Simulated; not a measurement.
# SrCl2: response at fixed volumes, part 2 of 2

The task, for SrCl2: see how it responds at chosen volumes.

DFT LDA, scalar-relativistic, plane waves, PAW. Earlier steps stand in the parts before. This is a trial structure built by rule; it need not be a known or stable form of this composition.

**5. Elastic constants at 0.948 V0**

Contents of input.yaml:

```yaml
crystal:
  lattice:
    - [0.0, 3.3365, 3.3365]
    - [3.3365, 0.0, 3.3365]
    - [3.3365, 3.3365, 0.0]
  atoms:
    - { symbol: Sr, position: [0.0, 0.0, 0.0] }
    - { symbol: Cl, position: [0.25, 0.25, 0.25] }
    - { symbol: Cl, position: [0.75, 0.75, 0.75] }
basis:
  ecutwfc: 420
kpoints:
  mp_grid: { grid: [6, 6, 6] }
hamiltonian:
  xc: lda
scf:
  occupations: { method: fixed }
output:
  forces: true
  stress: true
  eigenvalues: true
elastic:
  mode: relaxed_ion
  stencil: two_point
```

Started as:

```
dft run input.yaml --threads 1 --pin off --max-ram 1228MiB --backend cpu --events-out ev --progress --plain --runs-dir out
```

The program printed:

```text
Warning: RAYON_NUM_THREADS=1 ignored (pool sized by the plan → 1); use --threads N
Engine: dft, x86_64-unknown-linux-gnu
Pseudopotentials: kind: paw
Pseudopotential: Sr, paw, valence charge 10, recommended cutoff 420 eV (normal), Sr.paw
Pseudopotential: Cl, paw, valence charge 7, recommended cutoff 420 eV (normal), Cl.paw
Functional definition: SPW92
  exchange = slater_x
  correlation = pw_c
Crystal: 3 atoms, lattice volume = 74.285 Å³
Basis set: ecut = 420 eV, 1459 PW (Γ)
Bands: 16, of which v1, the nominal top of the filled ones, is band 12 counted from 1 (11 counted from 0)
Symmetry: 48 space group operations
Space group: Fm-3m (ITA 225), of the structure as read, at distance tolerance 4.2e-5 Å
k-points: 16 of 216
Non-local potential: Sr, projectors of the file, l = 0: 3, l = 1: 2, l = 2: 2
Non-local potential: Cl, projectors of the file, l = 0: 2, l = 1: 2, l = 2: 2
PAW form: soft (Blöchl's): semilocal exchange-correlation on the pseudo side does not see the compensation charge
PAW frozen core: Sr, regenerated for the run's functional, and the local potential with it (the file was generated under x = pbe(κ = 0.804, μ = 0.2195149727645171), c = pbe(β = 0.06672455060314922))
PAW frozen core: Cl, regenerated for the run's functional, and the local potential with it (the file was generated under x = pbe(κ = 0.804, μ = 0.2195149727645171), c = pbe(β = 0.06672455060314922))
PAW one-centre angular grid: Sr, 110 points (default); XC on 64 Gauss nodes
PAW one-centre angular grid: Cl, 110 points (default); XC on 64 Gauss nodes
Initial density: superposition of atomic densities (neutral atoms: chi_scale 0, normalization atom), corrected by the library's trained network
Initial wavefunctions: pseudopotential atomic-orbital guess
Functional: x = slater, c = lda
SCF iter   1: F=—  HF=-5540.067253 eV  |F-HF|=—  |Δ(HF+E_count)|=         —  Δρ=6.57e-3  dr2=3.02e-2  ethr=1.77e-3  ⟨swp⟩=6.2  Hψ=1551  notcnv=0  defer=19
preconditioner: auto → none  [insulator: Δε(μ)=4.928 eV  Ē_g=14.082 eV  n_scr=14 (ndim 8)  ℏωp=20.2 eV  f_vac=0.068  ε∞_Penn≈3.1]
SCF iter   2: F=—  HF=-5540.058793 eV  |F-HF|=—  |Δ(HF+E_count)|=   8.46e-3  Δρ=2.91e-3  dr2=2.72e-3  ethr=1.26e-4  ⟨swp⟩=3.2  Hψ=548  notcnv=0  defer=31
SCF iter   3: F=—  HF=-5540.058235 eV  |F-HF|=—  |Δ(HF+E_count)|=   5.59e-4  Δρ=1.11e-3  dr2=4.64e-4  ethr=1.14e-5  ⟨swp⟩=3.3  Hψ=432  notcnv=0  defer=31
SCF iter   4: F=—  HF=-5540.058137 eV  |F-HF|=—  |Δ(HF+E_count)|=   9.78e-5  Δρ=4.65e-5  dr2=6.39e-7  ethr=1.93e-6  ⟨swp⟩=1.3  Hψ=304  notcnv=0  defer=19
SCF iter   5: F=—  HF=-5540.058138 eV  |F-HF|=—  |Δ(HF+E_count)|=   6.46e-7  Δρ=1.08e-5  dr2=5.03e-8  ethr=2.66e-9  ⟨swp⟩=2.6  Hψ=521  notcnv=0  defer=5
SCF iter   6: F=—  HF=-5540.058138 eV  |F-HF|=—  |Δ(HF+E_count)|=   1.15e-8  Δρ=2.64e-6  dr2=2.30e-9  ethr=2.10e-10  ⟨swp⟩=2.2  Hψ=443  notcnv=0  defer=5
SCF iter   7: F=—  HF=-5540.058138 eV  |F-HF|=—  |Δ(HF+E_count)|=  9.66e-10  Δρ=2.51e-7  dr2=1.92e-11  ethr=9.60e-12  ⟨swp⟩=2.7  Hψ=416  notcnv=0  defer=5
SCF iter   8: F=—  HF=-5540.058138 eV  |F-HF|=—  |Δ(HF+E_count)|=  2.73e-12  Δρ=1.93e-8  dr2=1.68e-13  ethr=8.00e-14 (applied; sched 1.00e-12)  ⟨swp⟩=2.4  Hψ=415  notcnv=0  defer=5
SCF iter   9: F=-5540.058138 eV  HF=-5540.058138 eV  |F-HF|=1.82e-12  |Δ(HF+E_count)|=  1.82e-12  Δρ=2.88e-9  dr2=1.31e-15  ethr=1.00e-12  ⟨swp⟩=8.6  Hψ=1508  notcnv=0
SCF 1 converged in 9 iterations: F = -5540.058138 eV  dr2 = 1.31e-15
Crystal: 3 atoms, lattice volume = 74.137 Å³
Symmetry: 16 space group operations
k-points: 30 of 216
Initial density: handed on by an earlier stage of this run
Initial wavefunctions: those handed on with the density
iter 1 solved again at ethr=9.28e-8 eV; its pass at ethr=3.10e-3 eV (dr2=2.23e-5 eV) is discarded
SCF iter   1: F=—  HF=-5540.055427 eV  |F-HF|=—  |Δ(HF+E_count)|=         —  Δρ=9.31e-5  dr2=1.24e-5  ethr=9.28e-8  ⟨swp⟩=3.0  Hψ=2881  notcnv=0  defer=60
preconditioner: auto → none  [insulator: Δε(μ)=5.030 eV  Ē_g=14.147 eV  n_scr=14 (ndim 8)  ℏωp=20.2 eV  f_vac=0.064  ε∞_Penn≈3.0]
SCF iter   2: F=—  HF=-5540.055423 eV  |F-HF|=—  |Δ(HF+E_count)|=   3.91e-6  Δρ=4.45e-5  dr2=1.51e-6  ethr=5.15e-8  ⟨swp⟩=2.2  Hψ=800  notcnv=0  defer=30
SCF iter   3: F=—  HF=-5540.055413 eV  |F-HF|=—  |Δ(HF+E_count)|=   9.87e-6  Δρ=1.25e-5  dr2=1.20e-7  ethr=6.28e-9  ⟨swp⟩=2.1  Hψ=681  notcnv=0  defer=27
SCF iter   4: F=—  HF=-5540.055413 eV  |F-HF|=—  |Δ(HF+E_count)|=   1.18e-8  Δρ=3.63e-6  dr2=5.51e-9  ethr=5.00e-10  ⟨swp⟩=2.5  Hψ=812  notcnv=0  defer=27
SCF iter   5: F=—  HF=-5540.055413 eV  |F-HF|=—  |Δ(HF+E_count)|=   1.04e-9  Δρ=8.12e-7  dr2=2.05e-10  ethr=2.29e-11  ⟨swp⟩=2.7  Hψ=882  notcnv=0  defer=27
SCF iter   6: F=—  HF=-5540.055413 eV  |F-HF|=—  |Δ(HF+E_count)|=  1.00e-10  Δρ=4.82e-8  dr2=1.11e-12  ethr=8.53e-13 (applied; sched 1.00e-12)  ⟨swp⟩=2.4  Hψ=791  notcnv=0  defer=27
SCF iter   7: F=-5540.055413 eV  HF=-5540.055413 eV  |F-HF|=0.00e0  |Δ(HF+E_count)|=  1.82e-12  Δρ=5.93e-9  dr2=1.81e-14  ethr=1.00e-12  ⟨swp⟩=5.6  Hψ=1995  notcnv=0
SCF 2 converged in 7 iterations: F = -5540.055413 eV  dr2 = 1.81e-14
Crystal: 3 atoms, lattice volume = 74.434 Å³
iter 1 solved again at ethr=2.61e-12 eV; its pass at ethr=3.10e-3 eV (dr2=6.27e-10 eV) is discarded
SCF iter   1: F=—  HF=-5540.060678 eV  |F-HF|=—  |Δ(HF+E_count)|=         —  Δρ=1.24e-6  dr2=6.74e-10  ethr=2.61e-12  ⟨swp⟩=3.9  Hψ=2966  notcnv=0  defer=30
preconditioner: auto → none  [insulator: Δε(μ)=5.040 eV  Ē_g=14.138 eV  n_scr=14 (ndim 8)  ℏωp=20.2 eV  f_vac=0.065  ε∞_Penn≈3.0]
SCF iter   2: F=—  HF=-5540.060678 eV  |F-HF|=—  |Δ(HF+E_count)|=  9.37e-11  Δρ=5.89e-7  dr2=9.09e-11  ethr=2.61e-12  ⟨swp⟩=2.0  Hψ=657  notcnv=0  defer=30
SCF iter   3: F=—  HF=-5540.060678 eV  |F-HF|=—  |Δ(HF+E_count)|=  7.09e-11  Δρ=1.75e-7  dr2=9.80e-12  ethr=3.79e-13 (applied; sched 1.00e-12)  ⟨swp⟩=2.8  Hψ=842  notcnv=0  defer=30
SCF iter   4: F=—  HF=-5540.060678 eV  |F-HF|=—  |Δ(HF+E_count)|=  3.64e-12  Δρ=3.22e-8  dr2=1.95e-13  ethr=4.08e-14 (applied; sched 1.00e-12)  ⟨swp⟩=2.2  Hψ=711  notcnv=0  defer=30
SCF iter   5: F=-5540.060678 eV  HF=-5540.060678 eV  |F-HF|=2.73e-12  |Δ(HF+E_count)|=    0.00e0  Δρ=3.10e-9  dr2=2.50e-15  ethr=1.00e-12  ⟨swp⟩=4.4  Hψ=1701  notcnv=0
SCF 3 converged in 5 iterations: F = -5540.060678 eV  dr2 = 2.50e-15
Symmetry: 8 space group operations
k-points: 46 of 216
Initial wavefunctions: pseudopotential atomic-orbital guess (no wavefunctions were taken with the density)
iter 1 solved again at ethr=2.70e-6 eV; its pass at ethr=3.10e-3 eV (dr2=6.49e-4 eV) is discarded
SCF iter   1: F=—  HF=-5540.058400 eV  |F-HF|=—  |Δ(HF+E_count)|=         —  Δρ=8.95e-4  dr2=6.41e-4  ethr=2.70e-6  ⟨swp⟩=2.8  Hψ=6312  notcnv=0  defer=90
preconditioner: auto → none  [insulator: Δε(μ)=5.044 eV  Ē_g=14.143 eV  n_scr=14 (ndim 8)  ℏωp=20.2 eV  f_vac=0.065  ε∞_Penn≈3.0]
SCF iter   2: F=—  HF=-5540.058138 eV  |F-HF|=—  |Δ(HF+E_count)|=   2.62e-4  Δρ=3.35e-4  dr2=7.09e-5  ethr=2.67e-6  ⟨swp⟩=2.5  Hψ=1181  notcnv=0  defer=84
SCF iter   3: F=—  HF=-5540.058113 eV  |F-HF|=—  |Δ(HF+E_count)|=   2.49e-5  Δρ=7.53e-5  dr2=3.77e-6  ethr=2.95e-7  ⟨swp⟩=2.2  Hψ=1236  notcnv=0  defer=42
SCF iter   4: F=—  HF=-5540.058109 eV  |F-HF|=—  |Δ(HF+E_count)|=   3.98e-6  Δρ=2.38e-5  dr2=1.23e-7  ethr=1.57e-8  ⟨swp⟩=2.0  Hψ=1126  notcnv=0  defer=7
SCF iter   5: F=—  HF=-5540.058108 eV  |F-HF|=—  |Δ(HF+E_count)|=   8.72e-7  Δρ=2.01e-6  dr2=2.03e-9  ethr=5.14e-10  ⟨swp⟩=2.9  Hψ=1208  notcnv=0  defer=4
SCF iter   6: F=—  HF=-5540.058108 eV  |F-HF|=—  |Δ(HF+E_count)|=  8.38e-10  Δρ=4.56e-7  dr2=7.83e-11  ethr=8.45e-12  ⟨swp⟩=2.4  Hψ=1278  notcnv=0  defer=4
SCF iter   7: F=—  HF=-5540.058108 eV  |F-HF|=—  |Δ(HF+E_count)|=  3.00e-11  Δρ=7.00e-8  dr2=4.94e-12  ethr=3.26e-13 (applied; sched 1.00e-12)  ⟨swp⟩=2.4  Hψ=1242  notcnv=0  defer=4
SCF iter   8: F=—  HF=-5540.058108 eV  |F-HF|=—  |Δ(HF+E_count)|=  1.82e-12  Δρ=1.44e-8  dr2=1.02e-13  ethr=2.06e-14 (applied; sched 1.00e-12)  ⟨swp⟩=2.0  Hψ=1097  notcnv=0  defer=4
SCF iter   9: F=-5540.058108 eV  HF=-5540.058108 eV  |F-HF|=1.82e-12  |Δ(HF+E_count)|=  1.82e-12  Δρ=3.92e-9  dr2=1.65e-14  ethr=1.00e-12  ⟨swp⟩=5.0  Hψ=2781  notcnv=0
SCF 4 converged in 9 iterations: F = -5540.058108 eV  dr2 = 1.65e-14
relax step   1: F+E_penalty+E_count = -5540.05810848 eV  Δ(F+E_penalty+E_count) = +0.000e0 eV  max|allowed force component| = 9.058e-3 eV/Å  Δτ_max = 0.0000 Å  (9 SCF iters, accepted)
iter 1 solved again at ethr=6.41e-9 eV; its pass at ethr=3.10e-3 eV (dr2=1.54e-6 eV) is discarded
SCF iter   1: F=—  HF=-5540.058119 eV  |F-HF|=—  |Δ(HF+E_count)|=         —  Δρ=6.99e-5  dr2=1.59e-6  ethr=6.41e-9  ⟨swp⟩=3.2  Hψ=4115  notcnv=0  defer=75
preconditioner: auto → none  [insulator: Δε(μ)=5.043 eV  Ē_g=14.143 eV  n_scr=14 (ndim 8)  ℏωp=20.2 eV  f_vac=0.065  ε∞_Penn≈3.0]
SCF iter   2: F=—  HF=-5540.058119 eV  |F-HF|=—  |Δ(HF+E_count)|=   9.79e-8  Δρ=3.40e-5  dr2=3.44e-7  ethr=6.41e-9  ⟨swp⟩=1.0  Hψ=736  notcnv=0  defer=76
SCF iter   3: F=—  HF=-5540.058119 eV  |F-HF|=—  |Δ(HF+E_count)|=  6.95e-10  Δρ=2.55e-6  dr2=5.10e-9  ethr=1.43e-9  ⟨swp⟩=1.0  Hψ=736  notcnv=0  defer=76
SCF iter   4: F=—  HF=-5540.058119 eV  |F-HF|=—  |Δ(HF+E_count)|=  3.47e-10  Δρ=1.02e-6  dr2=4.34e-10  ethr=2.13e-11  ⟨swp⟩=2.0  Hψ=1252  notcnv=0  defer=76
SCF iter   5: F=—  HF=-5540.058119 eV  |F-HF|=—  |Δ(HF+E_count)|=  1.29e-10  Δρ=1.91e-7  dr2=2.13e-11  ethr=1.81e-12  ⟨swp⟩=2.3  Hψ=1195  notcnv=0  defer=76
SCF iter   6: F=—  HF=-5540.058119 eV  |F-HF|=—  |Δ(HF+E_count)|=  6.37e-12  Δρ=2.90e-8  dr2=5.48e-13  ethr=8.89e-14 (applied; sched 1.00e-12)  ⟨swp⟩=2.0  Hψ=1095  notcnv=0  defer=76
SCF iter   7: F=-5540.058119 eV  HF=-5540.058119 eV  |F-HF|=1.82e-12  |Δ(HF+E_count)|=  1.82e-12  Δρ=6.65e-9  dr2=3.65e-14  ethr=1.00e-12  ⟨swp⟩=5.0  Hψ=2887  notcnv=0
SCF 5 converged in 7 iterations: F = -5540.058119 eV  dr2 = 3.65e-14
relax step   2: F+E_penalty+E_count = -5540.05811888 eV  Δ(F+E_penalty+E_count) = -1.040e-5 eV  max|allowed force component| = 4.665e-3 eV/Å  Δτ_max = 0.0024 Å  (7 SCF iters, accepted)
SCF iter   1: F=—  HF=-5540.058123 eV  |F-HF|=—  |Δ(HF+E_count)|=         —  Δρ=2.38e-5  dr2=1.84e-7  ethr=7.64e-9  ⟨swp⟩=4.9  Hψ=2993  notcnv=0  defer=81
SCF iter   2: F=—  HF=-5540.058123 eV  |F-HF|=—  |Δ(HF+E_count)|=   6.56e-9  Δρ=1.15e-5  dr2=4.00e-8  ethr=7.65e-10  ⟨swp⟩=1.0  Hψ=1104  notcnv=0  defer=80
SCF iter   3: F=—  HF=-5540.058123 eV  |F-HF|=—  |Δ(HF+E_count)|=  9.75e-10  Δρ=1.13e-6  dr2=1.11e-9  ethr=1.67e-10  ⟨swp⟩=2.0  Hψ=1265  notcnv=0  defer=80
SCF iter   4: F=—  HF=-5540.058123 eV  |F-HF|=—  |Δ(HF+E_count)|=  3.66e-10  Δρ=3.78e-7  dr2=4.19e-11  ethr=4.65e-12  ⟨swp⟩=2.0  Hψ=1020  notcnv=0  defer=80
SCF iter   5: F=—  HF=-5540.058123 eV  |F-HF|=—  |Δ(HF+E_count)|=  2.73e-12  Δρ=5.26e-8  dr2=2.04e-12  ethr=1.75e-13 (applied; sched 1.00e-12)  ⟨swp⟩=2.4  Hψ=1121  notcnv=0  defer=80
SCF iter   6: F=-5540.058123 eV  HF=-5540.058123 eV  |F-HF|=1.82e-12  |Δ(HF+E_count)|=  9.09e-13  Δρ=9.47e-9  dr2=4.08e-14  ethr=1.00e-12  ⟨swp⟩=3.8  Hψ=3399  notcnv=0
SCF 6 converged in 6 iterations: F = -5540.058123 eV  dr2 = 4.08e-14
relax step   3: F+E_penalty+E_count = -5540.05812263 eV  Δ(F+E_penalty+E_count) = -3.752e-6 eV  max|allowed force component| = 8.918e-8 eV/Å  Δτ_max = 0.0008 Å  (6 SCF iters, accepted)
iter 1 solved again at ethr=1.00e-12 eV; its pass at ethr=3.10e-3 eV (dr2=3.77e-14 eV) is discarded
SCF iter   1: F=—  HF=-5540.058123 eV  |F-HF|=—  |Δ(HF+E_count)|=         —  Δρ=9.48e-9  dr2=4.08e-14  ethr=1.00e-12  ⟨swp⟩=2.0  Hψ=3584  notcnv=0  defer=1
SCF iter   2: F=-5540.058123 eV  HF=-5540.058123 eV  |F-HF|=9.09e-13  |Δ(HF+E_count)|=  3.64e-12  Δρ=3.88e-9  dr2=3.21e-15  ethr=1.00e-12  ⟨swp⟩=5.8  Hψ=2998  notcnv=0
SCF 7 converged in 2 iterations: F = -5540.058123 eV  dr2 = 3.21e-15
iter 1 solved again at ethr=2.63e-6 eV; its pass at ethr=3.10e-3 eV (dr2=6.32e-4 eV) is discarded
SCF iter   1: F=—  HF=-5540.058400 eV  |F-HF|=—  |Δ(HF+E_count)|=         —  Δρ=8.95e-4  dr2=6.41e-4  ethr=2.63e-6  ⟨swp⟩=2.9  Hψ=6289  notcnv=0  defer=91
SCF iter   2: F=—  HF=-5540.058136 eV  |F-HF|=—  |Δ(HF+E_count)|=   2.64e-4  Δρ=3.36e-4  dr2=7.12e-5  ethr=2.63e-6  ⟨swp⟩=2.4  Hψ=1150  notcnv=0  defer=86
SCF iter   3: F=—  HF=-5540.058110 eV  |F-HF|=—  |Δ(HF+E_count)|=   2.61e-5  Δρ=7.51e-5  dr2=3.72e-6  ethr=2.96e-7  ⟨swp⟩=2.1  Hψ=1238  notcnv=0  defer=41
SCF iter   4: F=—  HF=-5540.058105 eV  |F-HF|=—  |Δ(HF+E_count)|=   4.79e-6  Δρ=2.39e-5  dr2=1.25e-7  ethr=1.55e-8  ⟨swp⟩=2.0  Hψ=1113  notcnv=0  defer=9
SCF iter   5: F=—  HF=-5540.058108 eV  |F-HF|=—  |Δ(HF+E_count)|=   3.23e-6  Δρ=1.83e-6  dr2=1.73e-9  ethr=5.19e-10  ⟨swp⟩=2.9  Hψ=1213  notcnv=0  defer=4
SCF iter   6: F=—  HF=-5540.058108 eV  |F-HF|=—  |Δ(HF+E_count)|=  6.91e-10  Δρ=3.92e-7  dr2=5.80e-11  ethr=7.20e-12  ⟨swp⟩=2.1  Hψ=1286  notcnv=0  defer=4
SCF iter   7: F=—  HF=-5540.058108 eV  |F-HF|=—  |Δ(HF+E_count)|=  1.55e-11  Δρ=8.65e-8  dr2=7.55e-12  ethr=2.42e-13 (applied; sched 1.00e-12)  ⟨swp⟩=2.1  Hψ=1280  notcnv=0  defer=4
SCF iter   8: F=-5540.058108 eV  HF=-5540.058108 eV  |F-HF|=9.09e-13  |Δ(HF+E_count)|=  4.55e-12  Δρ=1.38e-8  dr2=7.39e-14  ethr=1.00e-12  ⟨swp⟩=4.0  Hψ=3627  notcnv=0
SCF 8 converged in 8 iterations: F = -5540.058108 eV  dr2 = 7.39e-14
relax step   1: F+E_penalty+E_count = -5540.05810848 eV  Δ(F+E_penalty+E_count) = +0.000e0 eV  max|allowed force component| = 9.058e-3 eV/Å  Δτ_max = 0.0000 Å  (8 SCF iters, accepted)
iter 1 solved again at ethr=2.79e-9 eV; its pass at ethr=3.10e-3 eV (dr2=6.70e-7 eV) is discarded
SCF iter   1: F=—  HF=-5540.058123 eV  |F-HF|=—  |Δ(HF+E_count)|=         —  Δρ=4.61e-5  dr2=6.91e-7  ethr=2.79e-9  ⟨swp⟩=3.3  Hψ=4059  notcnv=0  defer=16
SCF iter   2: F=—  HF=-5540.058123 eV  |F-HF|=—  |Δ(HF+E_count)|=   4.27e-8  Δρ=2.24e-5  dr2=1.50e-7  ethr=2.79e-9  ⟨swp⟩=1.0  Hψ=736  notcnv=0  defer=16
SCF iter   3: F=—  HF=-5540.058123 eV  |F-HF|=—  |Δ(HF+E_count)|=  3.15e-10  Δρ=1.67e-6  dr2=2.18e-9  ethr=6.25e-10  ⟨swp⟩=1.0  Hψ=736  notcnv=0  defer=16
SCF iter   4: F=—  HF=-5540.058123 eV  |F-HF|=—  |Δ(HF+E_count)|=  1.35e-10  Δρ=6.76e-7  dr2=1.91e-10  ethr=9.09e-12  ⟨swp⟩=2.0  Hψ=1270  notcnv=0  defer=16
SCF iter   5: F=—  HF=-5540.058123 eV  |F-HF|=—  |Δ(HF+E_count)|=  5.73e-11  Δρ=1.27e-7  dr2=9.26e-12  ethr=7.95e-13 (applied; sched 1.00e-12)  ⟨swp⟩=2.3  Hψ=1205  notcnv=0  defer=16
SCF iter   6: F=—  HF=-5540.058123 eV  |F-HF|=—  |Δ(HF+E_count)|=  1.82e-12  Δρ=1.96e-8  dr2=2.48e-13  ethr=3.86e-14 (applied; sched 1.00e-12)  ⟨swp⟩=2.1  Hψ=1082  notcnv=0  defer=16
SCF iter   7: F=-5540.058123 eV  HF=-5540.058123 eV  |F-HF|=0.00e0  |Δ(HF+E_count)|=  9.09e-13  Δρ=4.37e-9  dr2=1.61e-14  ethr=1.00e-12  ⟨swp⟩=5.0  Hψ=2822  notcnv=0
SCF 9 converged in 7 iterations: F = -5540.058123 eV  dr2 = 1.61e-14
relax step   2: F+E_penalty+E_count = -5540.05812263 eV  Δ(F+E_penalty+E_count) = -1.415e-5 eV  max|allowed force component| = 2.554e-7 eV/Å  Δτ_max = 0.0016 Å  (7 SCF iters, accepted)
iter 1 solved again at ethr=1.00e-12 eV; its pass at ethr=3.10e-3 eV (dr2=3.77e-14 eV) is discarded
SCF iter   1: F=—  HF=-5540.058123 eV  |F-HF|=—  |Δ(HF+E_count)|=         —  Δρ=4.45e-9  dr2=1.69e-14  ethr=1.00e-12  ⟨swp⟩=2.0  Hψ=3586  notcnv=0  defer=4
SCF iter   2: F=-5540.058123 eV  HF=-5540.058123 eV  |F-HF|=9.09e-13  |Δ(HF+E_count)|=  3.64e-12  Δρ=1.09e-9  dr2=5.52e-16  ethr=1.00e-12  ⟨swp⟩=5.8  Hψ=3006  notcnv=0
SCF 10 converged in 2 iterations: F = -5540.058123 eV  dr2 = 5.52e-16
SCF converged after 9 iterations
Free energy (F): -5540.058138 eV
Harris-Foulkes:  -5540.058138 eV  (|F-HF|=1.82e-12)
Internal energy: -5540.058138 eV  (E = F + TS)
E sigma→0 (E₀):  -5540.058138 eV
Fermi energy:    4.234100 eV
--- Per-component energies (eV) ---
  E_band       = -121.354980
  E_kinetic    = 572.330186
  E_local      = -1105.860907  (includes V_loc(G=0)·N_el)
  E_nonlocal   = 266.821620
  E_hartree    = 296.688769
  E_xc         = -385.953639
  E_vxc        = -408.036638  (∫ρ·V_xc dr)
  E_paw        = -3847.792873  (= ΣΔE_a)
  E_vpaw       = -39.986973  (= ΣTr[D̂ρ^β])
  E_aug_tail   = 0.000194  (compensation charges beyond the density's cutoff)
  E_ewald      = -1336.966606
  E_core_change = 0.675119  (= ΣΔE_core)
  E_smearing   = -0.000000  (= −TS)
  E_closure    = 0.000000  (closes the sum)
  Σ components = -5540.058138   (vs F -5540.058138, Δ=0.00e0)
--- Forces (eV/Å), atoms counted from 1 ---
  atom   1  Sr    -0.00000000     0.00000000    -0.00000000
  atom   2  Cl    -0.00000000     0.00000000    -0.00000000
  atom   3  Cl     0.00000000    -0.00000000     0.00000000
  max |Σ_I F_I| component: 5.78e-19 eV/Å
--- Stress (GPa, compression-positive) ---
        2.838581       0.000000       0.000000
       -0.000000       2.838581      -0.000000
        0.000000       0.000000       2.838581
  P = ⅓ Tr σ = 2.8386 GPa (28.386 kbar)
--- Band table (eV; the first three rows and the last of 16) ---
  k-point 0: bands = ["-28.1149", "-10.2140", "-10.2140", "-10.2140", "-9.4827", "-8.2926", "1.5388", "1.5388", "1.5388", "3.8343", "3.8343", "3.8343", "9.6306", "9.9445", "9.9445", "13.0770"]
  k-point 1: bands = ["-28.1130", "-10.4804", "-10.2212", "-10.2212", "-9.1393", "-8.3681", "1.6670", "1.6670", "1.8026", "3.4432", "3.6371", "3.6371", "10.2397", "10.2397", "10.2799", "12.1763"]
  k-point 2: bands = ["-28.1090", "-10.7647", "-10.2357", "-10.2357", "-8.9021", "-8.2944", "1.9784", "1.9784", "2.2995", "2.7904", "3.2315", "3.2315", "10.6607", "10.6607", "10.9435", "12.5950"]
  k-point 15: bands = ["-28.1044", "-10.8494", "-10.5095", "-10.2850", "-8.5236", "-8.2144", "1.0329", "1.6826", "2.3542", "3.1950", "3.7803", "4.1416", "9.8362", "11.4372", "11.4528", "11.7873"]
--- Elastic constants: 2 strain directions × 2 members + reference (group order 48) ---
  dense FFT box of the reference and of every strained cell: 32×32×32
  strains applied: 11, 23; error gains: componentwise 1.00 (the most a stress slope's error grows in a printed constant), spectral 1.73 (1 for all six strains in a standard setting)
  C = ∂σ_k/∂η_j (tension-positive GPa; Voigt order 11 22 33 23 13 12):
        97.969     35.795     35.795     -0.000     -0.000      0.000
        35.795     97.969     35.795      0.000     -0.000      0.000
        35.795     35.795     97.969      0.000      0.000      0.000
         0.000     -0.000     -0.000     12.808     -0.000     -0.000
        -0.000      0.000      0.000     -0.000     12.808      0.000
         0.000     -0.000     -0.000     -0.000     -0.000     12.808
  reference stress σ⁰ (GPa):     -2.839     -2.839     -2.839      0.000     -0.000     -0.000
  C* (energy form; C + prestress term) asymmetry max|C*_kj − C*_jk| = 4.632e-17 GPa — a small one proves nothing (zero by symmetry where the batch's group is 432, −43m or m−3m); a large one is finite-difference/SCF noise where every solve meets its electron count
  moduli (Voigt/Reuss/Hill, GPa): K = 56.52/56.52/56.52   G = 20.12/16.75/18.43   E = 49.88   ν = 0.353
  mechanically stable: yes (min eigenvalue of sym C = 12.81 GPa)
  strain η (Voigt 11):  stress-route row diagonal C_11 = 97.97 GPa, energy-path curvature d²(F+E_count+ΔE)/dδ²/Ω₀ = 97.97 GPa
         δ    σ_11 (GPa)             F (eV)   n_scf  n_hpsi   n_pw
    -2.000e-3      -3.0357       -5540.0554130       7    9278   1464   relax 0 steps, max|allowed force component| 1.33e-17 eV/Å
     2.000e-3      -2.6438       -5540.0606776       5    7305   1466   relax 0 steps, max|allowed force component| 1.39e-17 eV/Å
  strain η (Voigt 23):  stress-route row diagonal C_44 = 12.81 GPa, energy-path curvature d²(F+E_count+ΔE)/dδ²/Ω₀ = 14.23 GPa
         δ    σ_23 (GPa)             F (eV)   n_scf  n_hpsi   n_pw
    -2.000e-3      -0.0256       -5540.0581226       2    7240   1464   relax 3 steps, max|allowed force component| 8.92e-8 eV/Å
     2.000e-3       0.0256       -5540.0581226       2    7244   1464   relax 2 steps, max|allowed force component| 2.55e-7 eV/Å
```

It took 12 s on 1 thread of Intel Xeon 6975P-C (Granite Rapids), shared host; peak memory 0.41 GiB.

The cell stands under 2.8 GPa, so these are stress–strain coefficients at that pressure.

Derived from the tensor and the density, 3.543 g/cm³, with v_l = √((B+4G/3)/ρ), v_t = √(G/ρ), v_m = [(2/v_t³+1/v_l³)/3]^(−1/3) and Θ = (ħ/k_B)·v_m·(6π²n/V)^(1/3):

| quantity | value |
| --- | --- |
| bulk modulus B | 56.5 GPa |
| shear modulus G | 18.4 GPa |
| B/G | 3.07 |
| universal anisotropy index | 1.01 |
| sound speeds v_l, v_t | 4784, 2281 m/s |
| Debye temperature Θ | 262 K |

Young's modulus by Cartesian direction:

| direction | E (GPa) |
| --- | --- |
| (1, 0, 0) | 79 |
| (0, 1, 0) | 79 |
| (0, 0, 1) | 79 |
| (1, 1, 0) | 41 |
| (1, 0, 1) | 41 |
| (0, 1, 1) | 41 |
| (1, 1, 1) | 36 |

**6. Results**

The summary covers parts 1 to 2.

```
                                             quantity             value
                            pressure, gap at 0.948 V0  2.8 GPa, 5.04 eV
              C11, C12, C44 (relaxed-ion at 0.948 V0)    98, 36, 13 GPa
             B, G, E (Hill) (relaxed-ion at 0.948 V0)    57, 18, 50 GPa
              Poisson ratio (relaxed-ion at 0.948 V0)              0.35
                        Debye temperature at 0.948 V0             262 K
step 3, run with max_iter yes please (against step 2)           refused
```

The tensor at 0.948 V0 is positive definite (least eigenvalue 13 GPa), so the crystal resists every homogeneous strain. By Pugh's rule of thumb B/G = 3.07 (over 1.75) points to a ductile solid (a rule drawn from metals; insulators like this are brittle in practice); Young's modulus ranges from about 36 to 79 GPa with direction.

These are semilocal Kohn-Sham gaps, which aren't the measured quantity. Such gaps usually fall short of the measured ones.
